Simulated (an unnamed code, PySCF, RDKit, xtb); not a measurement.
# Isomers of TaF5, a sample narrowed down

Which of a sample of isomers of TaF5 is the most stable in the gas at 298.15 K, and what are its properties? The sample is small against all isomers, and the most stable one of this formula need not be in it. One structure proposed beforehand is put among the starts (marked given), to see whether the search confirms or beats it.

The funnel: GFN2-xTB relaxations, single points with a density functional, relaxations at PBE0-D4/def2-SVP, harmonic vibrations, and a last energy at a higher level. All values are calculated.

1 further run of the same task is left out (set aside as unsound or not needed).

## (1) Possible bonding patterns

Isomers were drawn by moving bonds and hydrogen atoms under normal valences; this is a sample, not all of them. O–O, O–halogen and N–halogen bonds and N–N–N chains are not drawn. That gives 1 candidate.

```csv
label,SMILES,spin
c122,[F][Ta]([F])([F])([F])[F],singlet
```

Candidates are built by distance geometry, with a force field where one applies, in up to four conformers (letters a to d). 6 more come from a given structure, shaken or with two atoms exchanged.

## (2) Search with GFN2-xTB

All 9 starts are relaxed the same way. One of them, c009 (given structure shaken), in full:

Input file start.xyz:

```xyz
6
c009
F     -0.766965    -1.582212    -0.336726
F      1.693902    -0.846446     0.687615
F     -0.796141    -0.787664    -0.848846
F      0.753777     1.566067    -1.333901
F     -0.498850     1.876053     0.367990
Ta    -0.157668     0.119830     0.423433
```

Command:

```sh
$ xtb start.xyz --gfn 2 --opt
```

The program printed, cut to the lines that bear on the results:

```text
* xtb version 6.7.1
[...]
          :  # basis functions                  30          :
[...]
          :  # electrons                        40          :
[...]
          :  Hamiltonian                  GFN2-xTB          :
[...]
          :  net charge                          0          :
          :  unpaired electrons                  0          :
[...]
   *** convergence criteria satisfied after 22 iterations ***
[...]
   *** GEOMETRY OPTIMIZATION CONVERGED AFTER 30 ITERATIONS ***
[...]
   *** convergence criteria satisfied after 3 iterations ***
[...]
         ::                     SUMMARY                     ::
         :::::::::::::::::::::::::::::::::::::::::::::::::::::
         :: total energy             -25.957608954059 Eh    ::
         :: gradient norm              0.000379724867 Eh/a0 ::
         :: HOMO-LUMO gap              6.479149857377 eV    ::
         ::.................................................::
         :: SCC energy               -25.989147836020 Eh    ::
         :: -> isotropic ES            0.098000187403 Eh    ::
         :: -> anisotropic ES         -0.000576272350 Eh    ::
         :: -> anisotropic XC         -0.000347554666 Eh    ::
         :: -> dispersion             -0.002888423730 Eh    ::
         :: repulsion energy           0.031538881960 Eh    ::
         :: add. restraining           0.000000000000 Eh    ::
         :: total charge               0.000000000000 e     ::
         :::::::::::::::::::::::::::::::::::::::::::::::::::::
[...]
        20        2.0000           -0.5462059             -14.8630 (HOMO)
        21                         -0.3081015              -8.3839 (LUMO)
[...]
     #   Z          covCN         q      C6AA      α(0)
     1   9          0.660    -0.398    13.514     4.339
     2   9          0.660    -0.357    13.016     4.258
     3   9          0.660    -0.357    13.015     4.258
     4   9          0.660    -0.398    13.514     4.339
     5   9          0.660    -0.357    13.020     4.259
     6  73          3.298     1.867   153.384    22.067
[...]
     #   Z sym  total        # sym  WBO       # sym  WBO       # sym  WBO
 ---------------------------------------------------------------------------
     1   9      1.058 --     6      0.923
     2   9      1.126 --     6      0.993
     3   9      1.126 --     6      0.993
     4   9      1.058 --     6      0.923
     5   9      1.125 --     6      0.992
     6  73      4.825 --     3      0.993     2      0.993     5      0.992
                             4      0.923     1      0.923
 ---------------------------------------------------------------------------
[...]
molecular dipole:
                 x           y           z       tot (Debye)
 q only:       -0.000       0.000      -0.001
   full:       -0.001       0.000      -0.002       0.005
molecular quadrupole (traceless):
[...]
          | TOTAL ENERGY              -25.957608954059 Eh   |
          | GRADIENT NORM               0.000379724867 Eh/α |
          | HOMO-LUMO GAP               6.479149857377 eV   |
           -------------------------------------------------
[...]
```

## (3) What the search left

8 of the 9 relaxations converged; 6 ended on a minimum already found. 2 distinct structures remain:

```csv
label,start,SMILES after,spin,energy (kcal/mol),note
c549,altered,[F][Ta]([F])([F])([F])[F],singlet,0.0,
c101,altered,[F].[F][Ta]([F])([F])[F] ‡,triplet,97.1,loosely bound
```

‡ marks the bonded skeleton alone, with all bonds drawn single: no Lewis structure was assigned that passes a check against the bond lengths.

GFN2-xTB has no spin polarisation, so it can't rank spin states and is rough for open shells.

## (4) Second filter: single points

A choice of the minima (the low ones first, few conformers of a pattern, up to a cap) and the lowest that fell apart get a single point at r2SCAN-D4/def2-SVP on the tight-binding geometry. The first, c549:

Input file input.yaml:

```yaml
crystal:
  periodic: [false, false, false]
  atoms:
    - {symbol: F, position_ang: [-1.381626, -1.150488, 0.272805]}
    - {symbol: F, position_ang: [1.680357, -0.667550, -0.281237]}
    - {symbol: F, position_ang: [-0.303889, -0.066380, -1.775225]}
    - {symbol: F, position_ang: [0.317941, 0.045885, 1.759835]}
    - {symbol: F, position_ang: [-0.277605, 1.785206, -0.014708]}
    - {symbol: Ta, position_ang: [0.006922, -0.010674, -0.007670]}
basis:
  gaussian: {orbitals: def2-SVP}
total_charge: 0
hamiltonian: {xc: r2scan, dispersion: d4}
scf: {lower_state_search: "off"}
output: {orbitals: {seedname: orbitals}}
```

Command:

```sh
$ dft run input.yaml --threads 2 --pin off --max-ram 5220MiB --events-out events.jsonl --progress --plain --runs-dir runs
```

The program printed, cut to the lines that bear on the results:

```text
Warning: RAYON_NUM_THREADS=2 ignored (pool sized by the plan → 2); use --threads N
Functional definition: r2SCAN
  name "r2SCAN"
[...]
1044 factors; their error is unknown
[...]
mean field -15129.69661335 eV, -556.0060952640 hartree, gradient 3.6e-7 eV, S^2 0.000000; 0 other end points of the search recorded, 0 dependent functions left out
reference -15129.69663703 eV, -556.0060961340 hartree; 29, 29 occupied and 73, 73 virtual orbitals, 1044 factors
Total energy: -15129.72128395 eV, -556.0070018917 hartree
Checks for a lower state left out: stability, starts, cluster_reference, orbital_swaps, neighbouring_geometries, increment
```

Wall time 2.3 s (2 threads of Arm Neoverse V2, shared host).

Relative energies in kcal/mol, each column from its lowest structure that stays in one piece:

```csv
label,SMILES,spin,GFN2-xTB,r2SCAN-D4/def2-SVP
c549,[F][Ta]([F])([F])([F])[F],singlet,0.0,0.0
c101,[F].[F][Ta]([F])([F])[F] ‡,triplet,97.1,147.0
```

‡ marks the bonded skeleton alone, with all bonds drawn single: no Lewis structure was assigned that passes a check against the bond lengths.

## (5) Third filter: density-functional geometries

2 candidates are relaxed at PBE0-D4/def2-SVP (chosen among the lowest in one piece, with other spins of them); 1 did not finish. The first, c549:

Changes to input.yaml since step 4:

```diff
@@ -11,5 +11,4 @@
   gaussian: {orbitals: def2-SVP}
-total_charge: 0
-hamiltonian: {xc: r2scan, dispersion: d4}
-scf: {lower_state_search: "off"}
-output: {orbitals: {seedname: orbitals}}
+hamiltonian: {xc: pbe0, dispersion: d4}
+scf: {lower_state_search: off}
+relax: {f_tol: 0.003}
```

Command:

```sh
$ dft run input.yaml --threads 2 --pin off --max-ram 5220MiB --events-out events.jsonl --progress --plain --runs-dir runs
```

The program printed, cut to the lines that bear on the results:

```text
Warning: RAYON_NUM_THREADS=2 ignored (pool sized by the plan → 2); use --threads N
[...]
Functional definition: PBE0
  name "PBE0"
[...]
1038 factors; integrals over basis functions are off by at most 2.5e-4 eV
[...]
mean field -15120.94523570 eV, -555.6844880673 hartree, gradient 6.2e-6 eV, S^2 0.000000; 0 other end points of the search recorded, 0 dependent functions left out
[...]
reference -15120.94528565 eV, -555.6844899027 hartree; 29, 29 occupied and 73, 73 virtual orbitals, 1038 factors
relax step   1: F+E_penalty+E_count = -15121.03342195 eV  Δ(F+E_penalty+E_count) = +0.000e0 eV  max|allowed force component| = 3.739e0 eV/Å  Δτ_max = 0.0000 Å  (14 SCF iters, accepted)
[...]
relax step   3: F+E_penalty+E_count = -15121.41529375 eV  Δ(F+E_penalty+E_count) = -7.713e-4 eV  max|allowed force component| = 1.960e-2 eV/Å  Δτ_max = 0.0031 Å  (21 SCF iters, accepted)
[...]
relax step   4: F+E_penalty+E_count = -15121.41531858 eV  Δ(F+E_penalty+E_count) = -2.483e-5 eV  max|allowed force component| = 4.455e-4 eV/Å  Δτ_max = 0.0006 Å  (21 SCF iters, accepted)
Total energy: -15121.41536879 eV, -555.7017651396 hartree
Atom 0 at    -1.408282    -1.171985     0.278162 Å, force    -0.000025     0.000066     0.000006 eV/Å
Atom 1 at     1.712290    -0.679360    -0.286442 Å, force     0.000009     0.000169    -0.000007 eV/Å
Atom 2 at    -0.318759    -0.069393    -1.858801 Å, force    -0.000174    -0.000303     0.000006 eV/Å
Atom 3 at     0.332523     0.048209     1.843443 Å, force    -0.000165    -0.000302     0.000074 eV/Å
Atom 4 at    -0.282622     1.819286    -0.014877 Å, force     0.000106    -0.000075    -0.000016 eV/Å
Atom 5 at     0.006951    -0.010758    -0.007685 Å, force     0.000250     0.000446    -0.000063 eV/Å
Dipole moment:    -0.000090    -0.000204     0.000023 e Å
Checks for a lower state left out: stability, starts, cluster_reference, orbital_swaps, neighbouring_geometries, increment
```

Run time: 8.1 s. Hardware: 2 threads of Arm Neoverse V2, shared host.

Energy change by step (eV): 0.0000, -0.3811, -0.3819, -0.3819.

After the run. Bond lengths: F1–Ta6 1.853 Å, F2–Ta6 1.853 Å, F3–Ta6 1.880 Å, F4–Ta6 1.880 Å, F5–Ta6 1.853 Å. Angles: F1–Ta6–F2 120.0°, F1–Ta6–F3 90.0°, F1–Ta6–F4 90.0°, F1–Ta6–F5 120.0°, F2–Ta6–F3 90.0°, F2–Ta6–F4 90.0°, F2–Ta6–F5 120.0°, F3–Ta6–F4 180.0°, F3–Ta6–F5 90.0°, F4–Ta6–F5 90.0°.

## (6) Ranking at PBE0-D4/def2-SVP

```csv
label,spin,r2SCAN-D4/def2-SVP (kcal/mol),"PBE0-D4/def2-SVP, relaxed (kcal/mol)",time
c549,singlet,0.0,0.0,8.1 s
```

## (7) Vibrations and thermal terms

The lowest few in one piece go on as finalists. Harmonic vibrations at PBE0-D4/def2-SVP test each finalist and give the zero-point energy and the thermal terms. The first, c549:

Input file input.yaml:

```yaml
basis:
  gaussian:
    orbitals: def2-SVP
crystal:
  periodic: [false, false, false]
  atoms:
    - symbol: F
      position_ang: [-1.408282, -1.171985, 0.278162]
    - symbol: F
      position_ang: [1.712290, -0.679360, -0.286442]
    - symbol: F
      position_ang: [-0.318759, -0.069393, -1.858801]
    - symbol: F
      position_ang: [0.332523, 0.048209, 1.843443]
    - symbol: F
      position_ang: [-0.282622, 1.819286, -0.014877]
    - symbol: Ta
      position_ang: [0.006951, -0.010758, -0.007685]
hamiltonian:
  xc: pbe0
  dispersion: d4
scf:
  lower_state_search: off
phonons: {}
```

Command:

```sh
$ dft run input.yaml --threads 2 --pin off --max-ram 5220MiB --events-out events.jsonl --progress --plain --runs-dir runs
```

The program printed, cut to the lines that bear on the results:

```text
Warning: RAYON_NUM_THREADS=2 ignored (pool sized by the plan → 2); use --threads N
[... 2 set-up lines as earlier in the session ...]
[...]
1038 factors; integrals over basis functions are off by at most 2.7e-4 eV
[...]
mean field -15121.32893471 eV, -555.6985887457 hartree, gradient 2.6e-6 eV, S^2 0.000000; 0 other end points of the search recorded, 0 dependent functions left out
[...]
reference -15121.32898492 eV, -555.6985905909 hartree; 29, 29 occupied and 73, 73 virtual orbitals, 1038 factors
[...]
1038 factors; integrals over basis functions are off by at most 2.7e-4 eV
mean field -15121.32885554 eV, -555.6985858362 hartree, gradient 2.9e-6 eV, S^2 0.000000; 0 other end points of the search recorded, 0 dependent functions left out
[...]
reference -15121.32890575 eV, -555.6985876813 hartree; 29, 29 occupied and 73, 73 virtual orbitals, 1038 factors
[...]
reference -15121.32879553 eV, -555.6985836308 hartree; 29, 29 occupied and 73, 73 virtual orbitals, 1038 factors
Total energy: -15121.41536880 eV, -555.7017651399 hartree
Atom 0 at    -1.408282    -1.171985     0.278162 Å, force    -0.000040     0.000053     0.000005 eV/Å
Atom 1 at     1.712290    -0.679360    -0.286442 Å, force     0.000019     0.000163    -0.000009 eV/Å
Atom 2 at    -0.318759    -0.069393    -1.858801 Å, force    -0.000176    -0.000305     0.000003 eV/Å
Atom 3 at     0.332523     0.048209     1.843443 Å, force    -0.000163    -0.000302     0.000076 eV/Å
Atom 4 at    -0.282622     1.819286    -0.014877 Å, force     0.000107    -0.000087    -0.000016 eV/Å
Atom 5 at     0.006951    -0.010758    -0.007685 Å, force     0.000253     0.000478    -0.000060 eV/Å
Dipole moment:    -0.000090    -0.000206     0.000022 e Å
Vibrations: 99.69 99.81 200.26 200.27 241.26 280.24 280.33 676.47 696.61 730.76 730.83 746.14 cm⁻¹, zero-point energy 0.308886 eV
Checks for a lower state left out: stability, starts, cluster_reference, orbital_swaps, neighbouring_geometries, increment
```

It took 44 s on 2 threads of Arm Neoverse V2, shared host.

## (8) Zero-point energy and free-energy terms

At 298.15 K and 1 atm, ideal gas, rigid rotor and harmonic oscillator:

```csv
label,SMILES,spin,point group,lowest mode (cm⁻¹),zero-point (kcal/mol),G − E (kcal/mol)
c549,[F][Ta]([F])([F])([F])[F],singlet,D3h,100,7.1,-12.8
```

## (9) Last filter: a higher level

Single points at CCSD(T)/def2-SVP + MP2/def2-TZVPP - MP2/def2-SVP on the refined geometries decide the order.

c549, CCSD(T)/def2-SVP:

Input file input.yaml:

```yaml
crystal:
  periodic: [false, false, false]
  atoms:
    - {symbol: F, position_ang: [-1.408282, -1.171985, 0.278162]}
    - {symbol: F, position_ang: [1.712290, -0.679360, -0.286442]}
    - {symbol: F, position_ang: [-0.318759, -0.069393, -1.858801]}
    - {symbol: F, position_ang: [0.332523, 0.048209, 1.843443]}
    - {symbol: F, position_ang: [-0.282622, 1.819286, -0.014877]}
    - {symbol: Ta, position_ang: [0.006951, -0.010758, -0.007685]}
basis:
  gaussian:
    orbitals: def2-SVP
correlation:
  method: ccsd_t
  frozen_orbitals: {Ta: 0, F: 1}
```

Command:

```sh
$ dft run input.yaml --threads 2 --pin off --max-ram 5220MiB --events-out events.jsonl --progress --plain --runs-dir runs
```

The program printed, cut to the lines that bear on the results:

```text
Warning: RAYON_NUM_THREADS=2 ignored (pool sized by the plan → 2); use --threads N
Functional definition: HF
  name "HF"
[...]
947 factors; integrals over basis functions are off by at most 6.6e-4 eV
[...]
mean field -15061.45678796 eV, -553.4983279353 hartree, gradient 1.7e-6 eV, S^2 0.000000; 0 other end points of the search recorded, 0 dependent functions left out
5 core orbitals not correlated: weight in the atoms' cores, before any rotation towards them, 1.000 or more for the frozen orbitals, at most 0.000 for the correlated occupied ones
reference -15061.45678796 eV, -553.4983279353 hartree; 24, 24 occupied and 73, 73 virtual orbitals, 947 factors
second order -33.37119660 eV of doubles, -0.00000000 eV of singles
cycle   1  -31.76898151 eV  change     1.6e0 eV  update   2.1e-1
[...]
cycle   9  -32.94863749 eV  change    1.0e-5 eV  update   4.6e-5
perturbative correction -0.84602530 eV, -0.0310908563 hartree
Total energy: -15095.25145075 eV, -554.7402588861 hartree
```

Wall time 11 s (2 threads of Arm Neoverse V2, shared host).

## (10) c549 at MP2/def2-TZVPP

Changes to input.yaml since step 9:

```diff
@@ -10,6 +10,4 @@
 basis:
-  gaussian:
-    orbitals: def2-SVP
-correlation:
-  method: ccsd_t
-  frozen_orbitals: {Ta: 0, F: 1}
+  gaussian: {orbitals: def2-TZVPP}
+total_charge: 0
+correlation: {method: mp2, frozen_orbitals: {Ta: 0, F: 1}}
```

Command:

```sh
$ dft run input.yaml --threads 2 --pin off --max-ram 5220MiB --events-out events.jsonl --progress --plain --runs-dir runs
```

The program printed:

```text
Warning: RAYON_NUM_THREADS=2 ignored (pool sized by the plan → 2); use --threads N
[... 2 set-up lines as earlier in the session ...]
  exchange = exact_x
  correlation = 0
1398 factors; integrals over basis functions are off by at most 1.1e-3 eV
mean field evaluation 1: about -15071.5391 eV, gradient 7.1e1 eV
mean field evaluation 2: about -15071.6882 eV, gradient 7.1e1 eV
mean field evaluation 4: about -15079.6342 eV, gradient 2.1e0 eV
mean field evaluation 8: about -15079.6891 eV, gradient 2.6e-1 eV
mean field evaluation 16: about -15079.6893 eV, gradient 1.3e-6 eV
mean field -15079.68930378 eV, -554.1683605333 hartree, gradient 1.3e-6 eV, S^2 0.000000; 0 other end points of the search recorded, 0 dependent functions left out
5 core orbitals not correlated: weight in the atoms' cores, before any rotation towards them, 1.000 or more for the frozen orbitals, at most 0.000 for the correlated occupied ones
reference -15079.68930378 eV, -554.1683605333 hartree; 24, 24 occupied and 182, 182 virtual orbitals, 1398 factors
second order -44.97132210 eV of doubles, -0.00000000 eV of singles
Total energy: -15124.66062588 eV, -555.8210261378 hartree
```

Wall time 6.3 s (2 threads of Arm Neoverse V2, shared host).

## (11) Free energies and the winner

Energies in kcal/mol from c549; G adds the thermal terms to the CCSD(T)/def2-SVP + MP2/def2-TZVPP - MP2/def2-SVP energy. The columns left of the relaxed level are at the tight-binding geometries.

```csv
label,SMILES,spin,GFN2-xTB,r2SCAN-D4/def2-SVP,PBE0-D4/def2-SVP,HF/def2-SVP,MP2/def2-SVP,CCSD(T)/def2-SVP + MP2/def2-TZVPP - MP2/def2-SVP,G,share at equilibrium,T1
c549,[F][Ta]([F])([F])([F])[F],singlet,0.0,0.0,0.0,0.0,0.0,0.0,0.0,100.0 %,0.019
```

Lowest found: c549, `[F][Ta]([F])([F])([F])[F]`, a singlet of point group D3h. Bond lengths: F1–Ta6 1.853 Å, F2–Ta6 1.853 Å, F3–Ta6 1.880 Å, F4–Ta6 1.880 Å, F5–Ta6 1.853 Å. Angles: F1–Ta6–F2 120.0°, F1–Ta6–F3 90.0°, F1–Ta6–F4 90.0°, F1–Ta6–F5 120.0°, F2–Ta6–F3 90.0°, F2–Ta6–F4 90.0°, F2–Ta6–F5 120.0°, F3–Ta6–F4 180.0°, F3–Ta6–F5 90.0°, F4–Ta6–F5 90.0°.

```xyz
6

F    -1.4083   -1.1720    0.2782
F     1.7123   -0.6794   -0.2864
F    -0.3188   -0.0694   -1.8588
F     0.3325    0.0482    1.8434
F    -0.2826    1.8193   -0.0149
Ta    0.0070   -0.0108   -0.0077
```

## (12) Density, orbitals and dipole (PBE0/def2-TZVPD)

Changes to input.yaml since step 10:

```diff
@@ -1 +1,3 @@
+basis:
+  gaussian: {orbitals: def2-TZVPD}
 crystal:
@@ -9,5 +11,3 @@
     - {symbol: Ta, position_ang: [0.006951, -0.010758, -0.007685]}
-basis:
-  gaussian: {orbitals: def2-TZVPP}
-total_charge: 0
-correlation: {method: mp2, frozen_orbitals: {Ta: 0, F: 1}}
+hamiltonian: {xc: {name: PBE0}}
+output: {forces: true, orbitals: {seedname: orbitals}}
```

Command:

```sh
$ dft run input.yaml --threads 2 --pin off --max-ram 5220MiB --events-out events.jsonl --progress --plain --runs-dir runs
```

The program printed, cut to the lines that bear on the results:

```text
Warning: RAYON_NUM_THREADS=2 ignored (pool sized by the plan → 2); use --threads N
[... 2 set-up lines as earlier in the session ...]
[...]
1420 factors; their error is unknown
[...]
mean field -15138.60659957 eV, -556.3335312181 hartree, gradient 6.3e-6 eV, S^2 0.000000; 0 other end points of the search recorded, 0 dependent functions left out
[...]
reference -15138.60665184 eV, -556.3335331388 hartree; 29, 29 occupied and 214, 214 virtual orbitals, 1420 factors
Total energy: -15138.60665184 eV, -556.3335331388 hartree
Atom 0 at    -1.408282    -1.171985     0.278162 Å, force     0.150430     0.123507    -0.030386 eV/Å
Atom 1 at     1.712290    -0.679360    -0.286442 Å, force    -0.181228     0.071137     0.029621 eV/Å
Atom 2 at    -0.318759    -0.069393    -1.858801 Å, force     0.023527     0.003895     0.135018 eV/Å
Atom 3 at     0.332523     0.048209     1.843443 Å, force    -0.023958    -0.004680    -0.134917 eV/Å
Atom 4 at    -0.282622     1.819286    -0.014877 Å, force     0.030802    -0.194536     0.000761 eV/Å
Atom 5 at     0.006951    -0.010758    -0.007685 Å, force     0.000427     0.000677    -0.000097 eV/Å
Dipole moment:    -0.000077    -0.000193     0.000020 e Å
```

Wall time 13 s (2 threads of Arm Neoverse V2, shared host); peak memory 0.7 GiB.

(Continued in part 2 of 2.)
